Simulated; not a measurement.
**TlHg: element swaps in one structure**

Method: DFT PBE, scalar-relativistic, plane waves, PAW.

## (1) The system as given

Symmetry: R-3m, No. 166, trigonal system. Conventional cell: a = 3.687 Å, b = 3.687 Å, c = 15.260 Å, α = 90.00°, β = 90.00°, γ = 120.00°. Around Tl (site symmetry -3m) lie 6 Hg at 3.32 Å and 6 Tl at 3.69 Å. Hg (site symmetry -3m) has 6 Tl at 3.32 Å and 6 Hg at 3.69 Å as nearest neighbours.

Structure file:

```cif
data_structure
_symmetry_space_group_name_H-M 'R-3m:H'
_symmetry_Int_Tables_number 166
_cell_length_a 3.6875
_cell_length_b 3.6875
_cell_length_c 15.2596
_cell_angle_alpha 90.000
_cell_angle_beta 90.000
_cell_angle_gamma 120.000
_cell_volume 179.69
loop_
_atom_site_label
_atom_site_type_symbol
_atom_site_symmetry_multiplicity
_atom_site_Wyckoff_symbol
_atom_site_fract_x
_atom_site_fract_y
_atom_site_fract_z
_atom_site_occupancy
Tl1 Tl 3 b 0.66667 0.33333 0.83333 1
Hg1 Hg 3 a 0.00000 0.00000 0.00000 1
```

It goes back to a database entry, which need not be the stable form.

It is the result of an earlier relaxation at this level (volume 29.95 Å³/atom; gap on the mesh: none (metal)).

## (2) Tl → In: the starting cell

The start of InHg: fractional positions of relaxed TlHg, cell scaled by 0.993 to suit the new radii.

## (3) A first look on a coarse mesh (InHg)

input.yaml

```yaml
crystal:
  lattice:
    - [1.8301856463, 1.0566581755, 5.0491618991]
    - [-1.8301856463, 1.0566581755, 5.0491618991]
    - [0.0, -2.1133163511, 5.0491618991]
  atoms:
    - { symbol: In, position: [0.5, 0.5, 0.5] }
    - { symbol: Hg, position: [0.0, 0.0, 0.0] }
basis:
  ecutwfc: 420
kpoints:
  mp_grid: { grid: [6, 6, 6] }
hamiltonian:
  xc: pbe
scf:
  occupations: { method: gaussian, width: 0.1 }
output:
  forces: true
  stress: true
  eigenvalues: true
```

Q: Estimate wall time and peak memory on 1 thread of an x86-64 CPU, shared host.

About 1.1 s, with a peak of 0.42 GiB.
